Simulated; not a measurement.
# C6H5FNO: the cost of one run

Program: an electronic-structure code. Level of theory: the levels named in each step. These are calculated values, not measurements.

## Step 1: The starting structure

Bond lengths: F1–C2 1.310 Å, C2–C3 1.376 Å, C3–C4 1.393 Å, C4–C5 1.406 Å, C5–C6 1.366 Å, C2–C7 1.457 Å, C6–C7 1.457 Å, C7–N8 1.639 Å, N8–O9 1.142 Å, C3–H10 1.080 Å, C4–H11 1.080 Å, C5–H12 1.080 Å, C6–H13 1.079 Å, C7–H14 1.090 Å. Angles (14 of 22 angles, heavy atoms first): F1–C2–C3 122.0°, F1–C2–C7 117.0°, C3–C2–C7 120.7°, C2–C3–C4 118.6°, C3–C4–C5 121.6°, C4–C5–C6 120.4°, C5–C6–C7 119.2°, C2–C7–C6 115.8°, C2–C7–N8 101.3°, C6–C7–N8 100.4°, C7–N8–O9 120.9°, C2–C3–H10 120.0°, C4–C3–H10 121.3°, C3–C4–H11 119.0°.

Structure file:

```xyz
14

F     0.9448    2.0962    0.0427
C     0.6539    0.8292    0.2033
C     1.5282   -0.1706   -0.1559
C     1.1614   -1.4944    0.0784
C    -0.0115   -1.8215    0.7817
C    -0.8995   -0.8459    1.1373
C    -0.6967    0.5110    0.6476
N    -1.4947    0.4327   -0.7817
O    -1.1867   -0.3193   -1.5844
H     2.4980    0.0790   -0.5615
H     1.8341   -2.2849   -0.2218
H    -0.1833   -2.8470    1.0727
H    -1.8043   -1.0635    1.6843
H    -1.2301    1.3159    1.1523
```

## Step 2: A rough first relaxation, PBE-D4/def2-SVP

input.yaml reads:

```yaml
crystal:
  periodic: [false, false, false]
  atoms:
    - { symbol: F, position_ang: [0.94485, 2.09622, 0.04265] }
    - { symbol: C, position_ang: [0.65392, 0.82923, 0.20327] }
    - { symbol: C, position_ang: [1.5282, -0.17061, -0.15591] }
    - { symbol: C, position_ang: [1.16141, -1.49436, 0.07835] }
    - { symbol: C, position_ang: [-0.01149, -1.8215, 0.78174] }
    - { symbol: C, position_ang: [-0.89951, -0.84592, 1.13734] }
    - { symbol: C, position_ang: [-0.69674, 0.51095, 0.64759] }
    - { symbol: "N", position_ang: [-1.49473, 0.43269, -0.78172] }
    - { symbol: O, position_ang: [-1.18666, -0.31929, -1.5844] }
    - { symbol: H, position_ang: [2.49798, 0.079, -0.56147] }
    - { symbol: H, position_ang: [1.83407, -2.28485, -0.22177] }
    - { symbol: H, position_ang: [-0.18329, -2.84699, 1.07271] }
    - { symbol: H, position_ang: [-1.80431, -1.06348, 1.68425] }
    - { symbol: H, position_ang: [-1.23008, 1.31591, 1.15235] }
total_charge: 1
basis:
  gaussian: { orbitals: def2-SVP }
hamiltonian:
  xc: pbe
  dispersion: d4
relax:
  f_tol: 0.03
  max_steps: 200
```

On the command line:

```console
dft run input.yaml --threads 4 --pin off --max-ram 10240MiB --backend cpu --events-out ev --progress --plain --runs-dir out
```

**Question.** How long does this run take on 4 threads of Intel Xeon at 2.70GHz, shared host, and how much memory does it need?

About 78 s, with a peak of 0.24 GiB.
